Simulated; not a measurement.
# TiB4: properties of a relaxed candidate, part 3 of 3

The task, for TiB4: see whether it has a gap, which orbitals make up the states near it and how charge is shared, tighten the relaxation, test it by its phonons and get its elastic tensor.

DFT PBE+D3(BJ), scalar-relativistic, plane waves, PAW. The steps go on from the part before.

**5. Strained cells: the elastic tensor**

input.yaml

```yaml
crystal:
  lattice:
    - [1.5200003561, -2.5923233164, -0.0006740457]
    - [1.5200003561, 2.5923233164, -0.0006740457]
    - [-0.5375148032, 0.0, 4.8584702907]
  atoms:
    - { symbol: Ti, position: [0.0, 0.0, 0.0] }
    - { symbol: B, position: [0.5807780017, 0.2410652165, 0.6714482011] }
    - { symbol: B, position: [0.2410652165, 0.5807780017, 0.6714482011] }
    - { symbol: B, position: [0.7589347835, 0.4192219983, 0.3285517989] }
    - { symbol: B, position: [0.4192219983, 0.7589347835, 0.3285517989] }
basis:
  ecutwfc: 420
kpoints:
  mp_grid: { grid: [14, 14, 8] }
hamiltonian:
  xc: pbe
  dispersion: d3bj
scf:
  occupations: { method: fermi_dirac, width: 0.15 }
output:
  forces: true
  stress: true
  eigenvalues: true
elastic:
  mode: relaxed_ion
  amplitude: 0.005
  stencil: two_point
```

Command:

```sh
dft run input.yaml --threads 1 --pin off --max-ram 2048MiB --backend cpu --events-out ev --progress --plain --runs-dir out
```

What it wrote:

```text
Warning: RAYON_NUM_THREADS=1 ignored (pool sized by the plan → 1); use --threads N
band count auto-derived: 18 (N_el = 24.0; filled up to band 12; 17 by the electrons, moments and atoms)
Engine: dft, x86_64-unknown-linux-gnu
Pseudopotentials: kind: paw
Pseudopotential: Ti, paw, valence charge 12, recommended cutoff 420 eV (normal), Ti.paw
Pseudopotential: B, paw, valence charge 3, recommended cutoff 420 eV (normal), B.paw
Functional definition: PBE
  parameter kappa = 0.804
  parameter beta = 0.06672455060314922
  exchange = pbe_x(kappa = kappa, mu = beta*pi^2/3)
  correlation = pbe_c(beta = beta)
Crystal: 5 atoms, lattice volume = 38.286 Å³
Basis set: ecut = 420 eV, 735 PW (Γ), exchange–correlation on 48×48×72 points (8 copies of the dense FFT grid, shifted against one another)
Bands: 18, of which v1, the nominal top of the filled ones, is band 12 counted from 1 (11 counted from 0)
Symmetry: 4 space group operations
Space group: C2/m (ITA 12), of the structure as read, at distance tolerance 3.4e-5 Å
k-points: 429 of 1568
Non-local potential: Ti, projectors of the file, l = 0: 3, l = 1: 2, l = 2: 3, l = 3: 1
Non-local potential: B, projectors of the file, l = 0: 2, l = 1: 2, l = 2: 1
PAW form: soft (Blöchl's): semilocal exchange-correlation on the pseudo side does not see the compensation charge
PAW one-centre angular grid: Ti, 590 points (default); XC on 64 Gauss nodes
PAW one-centre angular grid: B, 110 points (default); XC on 64 Gauss nodes
Initial density: superposition of atomic densities (neutral atoms: chi_scale 0, normalization atom), corrected by the library's trained network
Initial wavefunctions: pseudopotential atomic-orbital guess
Functional: x = pbe(κ = 0.804, μ = 0.2195149727645171), c = pbe(β = 0.06672455060314922)
SCF iter   1: F=—  HF=-3127.611487 eV  |F-HF|=—  |Δ(HF+E_count)|=         —  Δρ=8.59e-3  dr2=2.78e-2  ethr=1.77e-3  ⟨swp⟩=5.2  Hψ=38456  notcnv=0
preconditioner: auto → none  [metal: Δε(μ)=0.029 eV  Ē_g=9.532 eV  σ=0.150 eV  W_gap=0.05  n_scr=8 (ndim 8)  ℏωp=24.0 eV  f_vac=0.000  D(μ)=0.67/eV (n_scr^D=2)  sad-step TF]
SCF iter   2: F=—  HF=-3127.606351 eV  |F-HF|=—  |Δ(HF+E_count)|=   5.14e-3  Δρ=5.27e-3  dr2=1.46e-2  ethr=1.16e-4  ⟨swp⟩=1.0  Hψ=11154  notcnv=0
SCF iter   3: F=—  HF=-3127.603038 eV  |F-HF|=—  |Δ(HF+E_count)|=   3.31e-3  Δρ=6.09e-4  dr2=1.60e-4  ethr=6.10e-5  ⟨swp⟩=2.3  Hψ=10453  notcnv=0
SCF iter   4: F=—  HF=-3127.603024 eV  |F-HF|=—  |Δ(HF+E_count)|=   1.38e-5  Δρ=2.35e-4  dr2=5.63e-5  ethr=6.66e-7  ⟨swp⟩=2.0  Hψ=12348  notcnv=0
SCF iter   5: F=—  HF=-3127.602999 eV  |F-HF|=—  |Δ(HF+E_count)|=   2.54e-5  Δρ=5.25e-5  dr2=6.38e-7  ethr=2.35e-7  ⟨swp⟩=2.0  Hψ=10449  notcnv=0
SCF iter   6: F=—  HF=-3127.602998 eV  |F-HF|=—  |Δ(HF+E_count)|=   1.10e-6  Δρ=6.01e-6  dr2=6.27e-9  ethr=2.66e-9  ⟨swp⟩=2.1  Hψ=10548  notcnv=0
SCF iter   7: F=—  HF=-3127.602998 eV  |F-HF|=—  |Δ(HF+E_count)|=   3.14e-9  Δρ=9.80e-7  dr2=1.48e-10  ethr=2.61e-11  ⟨swp⟩=2.2  Hψ=12080  notcnv=0
SCF iter   8: F=—  HF=-3127.602998 eV  |F-HF|=—  |Δ(HF+E_count)|=  1.09e-10  Δρ=1.56e-7  dr2=3.77e-12  ethr=6.16e-13 (applied; sched 1.00e-12)  ⟨swp⟩=2.5  Hψ=11902  notcnv=0
SCF iter   9: F=—  HF=-3127.602998 eV  |F-HF|=—  |Δ(HF+E_count)|=  2.27e-12  Δρ=1.92e-8  dr2=1.26e-13  ethr=1.57e-14 (applied; sched 1.00e-12)  ⟨swp⟩=2.1  Hψ=12516  notcnv=0
SCF iter  10: F=-3127.602998 eV  HF=-3127.602998 eV  |F-HF|=0.00e0  |Δ(HF+E_count)|=  4.55e-13  Δρ=2.88e-9  dr2=1.35e-15  ethr=1.00e-12  ⟨swp⟩=4.0  Hψ=21703  notcnv=0
SCF 1 converged in 10 iterations: F = -3127.602998 eV  dr2 = 1.35e-15
Crystal: 5 atoms, lattice volume = 38.095 Å³
Basis set: ecut = 420 eV, 723 PW (Γ), exchange–correlation on 48×48×72 points (8 copies of the dense FFT grid, shifted against one another)
Initial density: handed on by an earlier stage of this run
Initial wavefunctions: pseudopotential atomic-orbital guess (no wavefunctions were taken with the density)
iter 1 solved again at ethr=1.11e-4 eV; its pass at ethr=3.10e-3 eV (dr2=2.67e-2 eV) is discarded
SCF iter   1: F=—  HF=-3127.607517 eV  |F-HF|=—  |Δ(HF+E_count)|=         —  Δρ=9.21e-3  dr2=2.68e-2  ethr=1.11e-4  ⟨swp⟩=1.0  Hψ=48091  notcnv=0
preconditioner: auto → none  [metal: Δε(μ)=0.017 eV  Ē_g=9.584 eV  σ=0.150 eV  W_gap=0.03  n_scr=8 (ndim 8)  ℏωp=24.1 eV  f_vac=0.000  D(μ)=0.66/eV (n_scr^D=2)]
SCF iter   2: F=—  HF=-3127.601574 eV  |F-HF|=—  |Δ(HF+E_count)|=   5.94e-3  Δρ=3.03e-3  dr2=4.33e-3  ethr=1.11e-4  ⟨swp⟩=2.6  Hψ=12006  notcnv=0
SCF iter   3: F=—  HF=-3127.600887 eV  |F-HF|=—  |Δ(HF+E_count)|=   6.86e-4  Δρ=5.64e-4  dr2=1.22e-4  ethr=1.81e-5  ⟨swp⟩=1.8  Hψ=8535  notcnv=0
SCF iter   4: F=—  HF=-3127.600847 eV  |F-HF|=—  |Δ(HF+E_count)|=   4.00e-5  Δρ=1.03e-4  dr2=2.48e-6  ethr=5.06e-7  ⟨swp⟩=2.5  Hψ=13129  notcnv=0
SCF iter   5: F=—  HF=-3127.600840 eV  |F-HF|=—  |Δ(HF+E_count)|=   7.22e-6  Δρ=2.04e-5  dr2=4.98e-8  ethr=1.03e-8  ⟨swp⟩=2.0  Hψ=12441  notcnv=0
SCF iter   6: F=—  HF=-3127.600840 eV  |F-HF|=—  |Δ(HF+E_count)|=   8.53e-8  Δρ=2.40e-6  dr2=1.32e-9  ethr=2.07e-10  ⟨swp⟩=2.8  Hψ=14430  notcnv=0
SCF iter   7: F=—  HF=-3127.600840 eV  |F-HF|=—  |Δ(HF+E_count)|=  6.80e-10  Δρ=3.36e-7  dr2=3.67e-11  ethr=5.48e-12  ⟨swp⟩=2.6  Hψ=12247  notcnv=0
SCF iter   8: F=—  HF=-3127.600840 eV  |F-HF|=—  |Δ(HF+E_count)|=  3.18e-12  Δρ=3.47e-8  dr2=4.70e-13  ethr=1.53e-13 (applied; sched 1.00e-12)  ⟨swp⟩=2.4  Hψ=11862  notcnv=0
SCF iter   9: F=-3127.600840 eV  HF=-3127.600840 eV  |F-HF|=4.55e-13  |Δ(HF+E_count)|=  4.55e-13  Δρ=7.42e-9  dr2=1.94e-14  ethr=1.00e-12  ⟨swp⟩=4.0  Hψ=23006  notcnv=0
SCF 2 converged in 9 iterations: F = -3127.600840 eV  dr2 = 1.94e-14
relax step   1: F+E_penalty+E_count = -3127.60084003 eV  Δ(F+E_penalty+E_count) = +0.000e0 eV  max|allowed force component| = 3.112e-2 eV/Å  Δτ_max = 0.0000 Å  (9 SCF iters, accepted)
Initial wavefunctions: those handed on with the density
iter 1 solved again at ethr=2.33e-8 eV; its pass at ethr=3.10e-3 eV (dr2=5.60e-6 eV) is discarded
SCF iter   1: F=—  HF=-3127.600891 eV  |F-HF|=—  |Δ(HF+E_count)|=         —  Δρ=1.21e-4  dr2=5.67e-6  ethr=2.33e-8  ⟨swp⟩=1.0  Hψ=36121  notcnv=0
preconditioner: auto → none  [metal: Δε(μ)=0.028 eV  Ē_g=9.523 eV  σ=0.150 eV  W_gap=0.05  n_scr=8 (ndim 8)  ℏωp=24.1 eV  f_vac=0.000  D(μ)=0.67/eV (n_scr^D=2)]
SCF iter   2: F=—  HF=-3127.600883 eV  |F-HF|=—  |Δ(HF+E_count)|=   8.25e-6  Δρ=3.53e-5  dr2=3.21e-7  ethr=2.33e-8  ⟨swp⟩=2.4  Hψ=10751  notcnv=0
SCF iter   3: F=—  HF=-3127.600881 eV  |F-HF|=—  |Δ(HF+E_count)|=   1.85e-6  Δρ=7.14e-6  dr2=6.15e-9  ethr=1.34e-9  ⟨swp⟩=2.0  Hψ=10389  notcnv=0
SCF iter   4: F=—  HF=-3127.600881 eV  |F-HF|=—  |Δ(HF+E_count)|=   2.41e-9  Δρ=7.26e-7  dr2=3.64e-10  ethr=2.56e-11  ⟨swp⟩=2.2  Hψ=11158  notcnv=0
SCF iter   5: F=—  HF=-3127.600881 eV  |F-HF|=—  |Δ(HF+E_count)|=  1.02e-10  Δρ=1.88e-7  dr2=7.19e-12  ethr=1.52e-12  ⟨swp⟩=2.1  Hψ=10835  notcnv=0
SCF iter   6: F=—  HF=-3127.600881 eV  |F-HF|=—  |Δ(HF+E_count)|=  1.36e-12  Δρ=3.88e-8  dr2=2.09e-13  ethr=3.00e-14 (applied; sched 1.00e-12)  ⟨swp⟩=2.1  Hψ=10444  notcnv=0
SCF iter   7: F=-3127.600881 eV  HF=-3127.600881 eV  |F-HF|=4.55e-13  |Δ(HF+E_count)|=  4.55e-13  Δρ=3.36e-9  dr2=1.87e-15  ethr=1.00e-12  ⟨swp⟩=4.0  Hψ=22402  notcnv=0
SCF 3 converged in 7 iterations: F = -3127.600881 eV  dr2 = 1.87e-15
relax step   2: F+E_penalty+E_count = -3127.60088099 eV  Δ(F+E_penalty+E_count) = -4.096e-5 eV  max|allowed force component| = 1.892e-2 eV/Å  Δτ_max = 0.0004 Å  (7 SCF iters, accepted)
SCF iter   1: F=—  HF=-3127.600921 eV  |F-HF|=—  |Δ(HF+E_count)|=         —  Δρ=2.07e-4  dr2=1.94e-5  ethr=6.35e-7  ⟨swp⟩=5.1  Hψ=28230  notcnv=0
preconditioner: auto → none  [metal: Δε(μ)=0.028 eV  Ē_g=9.522 eV  σ=0.150 eV  W_gap=0.05  n_scr=8 (ndim 8)  ℏωp=24.1 eV  f_vac=0.000  D(μ)=0.66/eV (n_scr^D=2)]
SCF iter   2: F=—  HF=-3127.600906 eV  |F-HF|=—  |Δ(HF+E_count)|=   1.57e-5  Δρ=6.33e-5  dr2=1.10e-6  ethr=8.07e-8  ⟨swp⟩=2.1  Hψ=14088  notcnv=0
SCF iter   3: F=—  HF=-3127.600906 eV  |F-HF|=—  |Δ(HF+E_count)|=   5.24e-7  Δρ=1.58e-5  dr2=9.38e-8  ethr=4.60e-9  ⟨swp⟩=2.1  Hψ=10658  notcnv=0
SCF iter   4: F=—  HF=-3127.600906 eV  |F-HF|=—  |Δ(HF+E_count)|=   7.00e-9  Δρ=5.99e-6  dr2=6.52e-9  ethr=3.91e-10  ⟨swp⟩=2.5  Hψ=10420  notcnv=0
SCF iter   5: F=—  HF=-3127.600906 eV  |F-HF|=—  |Δ(HF+E_count)|=   1.11e-9  Δρ=4.39e-7  dr2=2.83e-11  ethr=2.72e-11  ⟨swp⟩=1.9  Hψ=9523  notcnv=0
SCF iter   6: F=—  HF=-3127.600906 eV  |F-HF|=—  |Δ(HF+E_count)|=  1.82e-11  Δρ=7.16e-8  dr2=7.42e-13  ethr=1.18e-13 (applied; sched 1.00e-12)  ⟨swp⟩=2.2  Hψ=12292  notcnv=0
SCF iter   7: F=-3127.600906 eV  HF=-3127.600906 eV  |F-HF|=9.09e-13  |Δ(HF+E_count)|=    0.00e0  Δρ=6.34e-9  dr2=1.18e-14  ethr=1.00e-12  ⟨swp⟩=4.0  Hψ=23376  notcnv=0
SCF 4 converged in 7 iterations: F = -3127.600906 eV  dr2 = 1.18e-14
relax step   3: F+E_penalty+E_count = -3127.60090626 eV  Δ(F+E_penalty+E_count) = -2.527e-5 eV  max|allowed force component| = 8.944e-4 eV/Å  Δτ_max = 0.0007 Å  (7 SCF iters, accepted)
[... from here on, the SCF cycles and remarks between the steps are left out ...]
relax step   4: F+E_penalty+E_count = -3127.60090639 eV  Δ(F+E_penalty+E_count) = -1.291e-7 eV  max|allowed force component| = 7.100e-4 eV/Å  Δτ_max = 0.0002 Å  (6 SCF iters, accepted)
relax step   5: F+E_penalty+E_count = -3127.60090650 eV  Δ(F+E_penalty+E_count) = -1.097e-7 eV  max|allowed force component| = 3.830e-6 eV/Å  Δτ_max = 0.0001 Å  (10 SCF iters, accepted)
relax step   1: F+E_penalty+E_count = -3127.60089704 eV  Δ(F+E_penalty+E_count) = +0.000e0 eV  max|allowed force component| = 2.898e-2 eV/Å  Δτ_max = 0.0000 Å  (9 SCF iters, accepted)
relax step   2: F+E_penalty+E_count = -3127.60095692 eV  Δ(F+E_penalty+E_count) = -5.988e-5 eV  max|allowed force component| = 7.800e-4 eV/Å  Δτ_max = 0.0012 Å  (7 SCF iters, accepted)
relax step   3: F+E_penalty+E_count = -3127.60095702 eV  Δ(F+E_penalty+E_count) = -9.871e-8 eV  max|allowed force component| = 2.227e-5 eV/Å  Δτ_max = 0.0001 Å  (6 SCF iters, accepted)
relax step   1: F+E_penalty+E_count = -3127.60091716 eV  Δ(F+E_penalty+E_count) = +0.000e0 eV  max|allowed force component| = 2.317e-2 eV/Å  Δτ_max = 0.0000 Å  (9 SCF iters, accepted)
relax step   2: F+E_penalty+E_count = -3127.60095163 eV  Δ(F+E_penalty+E_count) = -3.448e-5 eV  max|allowed force component| = 1.457e-2 eV/Å  Δτ_max = 0.0004 Å  (7 SCF iters, accepted)
relax step   3: F+E_penalty+E_count = -3127.60098096 eV  Δ(F+E_penalty+E_count) = -2.933e-5 eV  max|allowed force component| = 1.050e-3 eV/Å  Δτ_max = 0.0009 Å  (7 SCF iters, accepted)
relax step   4: F+E_penalty+E_count = -3127.60098149 eV  Δ(F+E_penalty+E_count) = -5.284e-7 eV  max|allowed force component| = 4.054e-4 eV/Å  Δτ_max = 0.0001 Å  (6 SCF iters, accepted)
relax step   5: F+E_penalty+E_count = -3127.60098153 eV  Δ(F+E_penalty+E_count) = -4.409e-8 eV  max|allowed force component| = 6.172e-5 eV/Å  Δτ_max = 0.0001 Å  (9 SCF iters, accepted)
relax step   6: F+E_penalty+E_count = -3127.60098153 eV  Δ(F+E_penalty+E_count) = -8.658e-10 eV  max|allowed force component| = 1.045e-5 eV/Å  Δτ_max = 0.0000 Å  (9 SCF iters, accepted)
relax step   1: F+E_penalty+E_count = -3127.60097841 eV  Δ(F+E_penalty+E_count) = +0.000e0 eV  max|allowed force component| = 1.970e-2 eV/Å  Δτ_max = 0.0000 Å  (9 SCF iters, accepted)
relax step   2: F+E_penalty+E_count = -3127.60103234 eV  Δ(F+E_penalty+E_count) = -5.393e-5 eV  max|allowed force component| = 1.380e-3 eV/Å  Δτ_max = 0.0013 Å  (7 SCF iters, accepted)
relax step   3: F+E_penalty+E_count = -3127.60103252 eV  Δ(F+E_penalty+E_count) = -1.850e-7 eV  max|allowed force component| = 7.719e-6 eV/Å  Δτ_max = 0.0001 Å  (6 SCF iters, accepted)
relax step   1: F+E_penalty+E_count = -3127.60124330 eV  Δ(F+E_penalty+E_count) = +0.000e0 eV  max|allowed force component| = 1.868e-2 eV/Å  Δτ_max = 0.0000 Å  (9 SCF iters, accepted)
relax step   2: F+E_penalty+E_count = -3127.60129335 eV  Δ(F+E_penalty+E_count) = -5.005e-5 eV  max|allowed force component| = 8.875e-3 eV/Å  Δτ_max = 0.0008 Å  (7 SCF iters, accepted)
relax step   3: F+E_penalty+E_count = -3127.60130340 eV  Δ(F+E_penalty+E_count) = -1.005e-5 eV  max|allowed force component| = 1.398e-3 eV/Å  Δτ_max = 0.0005 Å  (7 SCF iters, accepted)
relax step   4: F+E_penalty+E_count = -3127.60130360 eV  Δ(F+E_penalty+E_count) = -1.988e-7 eV  max|allowed force component| = 1.080e-3 eV/Å  Δτ_max = 0.0003 Å  (6 SCF iters, accepted)
relax step   5: F+E_penalty+E_count = -3127.60130388 eV  Δ(F+E_penalty+E_count) = -2.723e-7 eV  max|allowed force component| = 1.211e-5 eV/Å  Δτ_max = 0.0001 Å  (10 SCF iters, accepted)
relax step   1: F+E_penalty+E_count = -3127.60128723 eV  Δ(F+E_penalty+E_count) = +0.000e0 eV  max|allowed force component| = 1.714e-2 eV/Å  Δτ_max = 0.0000 Å  (9 SCF iters, accepted)
relax step   2: F+E_penalty+E_count = -3127.60134317 eV  Δ(F+E_penalty+E_count) = -5.594e-5 eV  max|allowed force component| = 1.106e-3 eV/Å  Δτ_max = 0.0012 Å  (7 SCF iters, accepted)
relax step   3: F+E_penalty+E_count = -3127.60134341 eV  Δ(F+E_penalty+E_count) = -2.423e-7 eV  max|allowed force component| = 5.742e-5 eV/Å  Δτ_max = 0.0001 Å  (6 SCF iters, accepted)
SCF iter   1: F=—  HF=-3127.601354 eV  |F-HF|=—  |Δ(HF+E_count)|=         —  Δρ=5.91e-7  dr2=1.15e-10  ethr=7.20e-12  ⟨swp⟩=5.1  Hψ=38084  notcnv=0
SCF iter   2: F=—  HF=-3127.601343 eV  |F-HF|=—  |Δ(HF+E_count)|=   1.05e-5  Δρ=2.35e-7  dr2=1.36e-11  ethr=4.80e-13 (applied; sched 1.00e-12)  ⟨swp⟩=2.0  Hψ=16691  notcnv=0
SCF iter   3: F=—  HF=-3127.601343 eV  |F-HF|=—  |Δ(HF+E_count)|=  4.55e-13  Δρ=7.06e-8  dr2=1.38e-12  ethr=5.65e-14 (applied; sched 1.00e-12)  ⟨swp⟩=2.3  Hψ=10761  notcnv=0
SCF iter   4: F=—  HF=-3127.601343 eV  |F-HF|=—  |Δ(HF+E_count)|=    0.00e0  Δρ=2.32e-8  dr2=1.10e-13  ethr=5.75e-15 (applied; sched 1.00e-12)  ⟨swp⟩=2.2  Hψ=10128  notcnv=0
iter 5 did not close the SCF: its close was put off for the readings that it lacked (scf_convergence_deferred on its scf_iter line)
SCF iter   5: F=-3127.601343 eV  HF=-3127.601343 eV  |F-HF|=4.55e-13  |Δ(HF+E_count)|=    0.00e0  Δρ=6.78e-9  dr2=8.69e-15  ethr=4.57e-16 (applied; sched 1.00e-12)  ⟨swp⟩=2.2  Hψ=10758  notcnv=0
iter 6 did not close the SCF: its close was put off for the readings that it lacked (scf_convergence_deferred on its scf_iter line)
SCF iter   6: F=-3127.601343 eV  HF=-3127.601343 eV  |F-HF|=4.55e-13  |Δ(HF+E_count)|=  9.09e-13  Δρ=9.10e-10  dr2=1.23e-16  ethr=4.17e-16 (applied; sched 1.00e-12)  ⟨swp⟩=1.0  Hψ=7722  notcnv=0
iter 7 did not close the SCF: its close was put off for the readings that it lacked (scf_convergence_deferred on its scf_iter line)
SCF iter   7: F=-3127.601343 eV  HF=-3127.601343 eV  |F-HF|=4.55e-13  |Δ(HF+E_count)|=  4.55e-13  Δρ=1.07e-10  dr2=2.08e-18  ethr=4.17e-16 (applied; sched 1.00e-12)  ⟨swp⟩=1.0  Hψ=7722  notcnv=0
iter 8 did not close the SCF: its close was put off for the readings that it lacked (scf_convergence_deferred on its scf_iter line)
SCF iter   8: F=-3127.601343 eV  HF=-3127.601343 eV  |F-HF|=0.00e0  |Δ(HF+E_count)|=  4.55e-13  Δρ=2.71e-11  dr2=8.31e-20  ethr=4.17e-16 (applied; sched 1.00e-12)  ⟨swp⟩=1.0  Hψ=7722  notcnv=0
SCF iter   9: F=-3127.601343 eV  HF=-3127.601343 eV  |F-HF|=4.55e-13  |Δ(HF+E_count)|=    0.00e0  Δρ=1.33e-11  dr2=1.85e-20  ethr=1.00e-12  ⟨swp⟩=1.0  Hψ=17160  notcnv=0
SCF 32 converged in 9 iterations: F = -3127.601343 eV  dr2 = 1.85e-20
relax step   4: F+E_penalty+E_count = -3127.60134341 eV  Δ(F+E_penalty+E_count) = -2.160e-10 eV  max|allowed force component| = 3.875e-6 eV/Å  Δτ_max = 0.0000 Å  (9 SCF iters, accepted)
iter 1 solved again at ethr=1.00e-12 eV; its pass at ethr=3.10e-3 eV (dr2=1.10e-11 eV) is discarded
SCF iter   1: F=—  HF=-3127.601354 eV  |F-HF|=—  |Δ(HF+E_count)|=         —  Δρ=3.01e-7  dr2=1.14e-11  ethr=1.00e-12  ⟨swp⟩=2.4  Hψ=41870  notcnv=0
SCF iter   2: F=—  HF=-3127.601343 eV  |F-HF|=—  |Δ(HF+E_count)|=   1.05e-5  Δρ=1.52e-7  dr2=3.26e-12  ethr=4.77e-14 (applied; sched 1.00e-12)  ⟨swp⟩=3.0  Hψ=17654  notcnv=0
SCF iter   3: F=—  HF=-3127.601343 eV  |F-HF|=—  |Δ(HF+E_count)|=    0.00e0  Δρ=9.95e-8  dr2=1.27e-12  ethr=1.36e-14 (applied; sched 1.00e-12)  ⟨swp⟩=1.0  Hψ=7722  notcnv=0
SCF iter   4: F=—  HF=-3127.601343 eV  |F-HF|=—  |Δ(HF+E_count)|=  1.82e-12  Δρ=7.18e-8  dr2=6.52e-13  ethr=5.28e-15 (applied; sched 1.00e-12)  ⟨swp⟩=1.0  Hψ=7722  notcnv=0
SCF iter   5: F=—  HF=-3127.601343 eV  |F-HF|=—  |Δ(HF+E_count)|=  9.09e-13  Δρ=5.60e-8  dr2=3.96e-13  ethr=2.72e-15 (applied; sched 1.00e-12)  ⟨swp⟩=1.0  Hψ=7722  notcnv=0
Step cancelled. What follows is not a result of the run: it is the report of the last solve that finished, which converged after 9 SCF iterations.
Free energy (F): -3127.601343 eV
Harris-Foulkes:  -3127.601343 eV  (|F-HF|=4.55e-13)
Internal energy: -3127.548335 eV  (E = F + TS)
E sigma→0 (E₀):  -3127.574839 eV
Entropy (-TS):   -0.053008 eV (-10.602 meV/atom)
Fermi energy:    13.866172 eV
--- Per-component energies (eV) ---
  E_band       = -74.966604
  E_kinetic    = 477.881297
  E_local      = -930.408262  (includes V_loc(G=0)·N_el)
  E_nonlocal   = 52.198019
  E_hartree    = 393.830493
  E_xc         = -230.576798
  E_vxc        = -280.693338  (∫ρ·V_xc dr)
  E_paw        = -1362.098372  (= ΣΔE_a)
  E_vpaw       = -181.605416  (= ΣTr[D̂ρ^β])
  E_aug_tail   = 0.000110  (compensation charges beyond the density's cutoff)
  E_ewald      = -1526.651934
  E_disp       = -1.722887  (pairwise vdW)
  E_smearing   = -0.053008  (= −TS)
  E_closure    = 0.000000  (closes the sum)
  Σ components = -3127.601343   (vs F -3127.601343, Δ=0.00e0)
--- Forces (eV/Å), atoms counted from 1 ---
  atom   1  Ti     0.00000000     0.00000000     0.00000000
  atom   2  B      0.00000028    -0.00000388     0.00000203
  atom   3  B      0.00000028     0.00000388     0.00000203
  atom   4  B     -0.00000028    -0.00000388    -0.00000203
  atom   5  B     -0.00000028     0.00000388    -0.00000203
  max |Σ_I F_I| component: 0.00e0 eV/Å
End of that report.
Error: SIGTERM received: cancelled by the caller after 5 completed SCF iterations
```

Wall time 5.2 min (1 thread of Intel Xeon Platinum 8488C (Sapphire Rapids), shared host).

The run hit its time limit, so its numbers aren't used.

**6. Summary of results**

The summary covers parts 1 to 3.

| quantity | value |
| --- | --- |
| gap | none (metal) |
| states at the Fermi level | 0.46 per eV per cell |
| Bader charges | Ti +1.43, B -0.36 e |
| optical modes at Γ | 308 to 970 cm⁻¹ |

In words: Bands cross the Fermi level: a metal at this level of theory. Of the projected weight within 0.25 eV of the Fermi level, the largest part is Ti 3d (65 %) and B 2p (32 %). Charge transfer between the atoms is strong (Bader charges up to 1.4 e). No zone-centre mode is imaginary. That tests stability at Γ alone. In a metal such response values depend on mesh and smearing, which were not converged here.
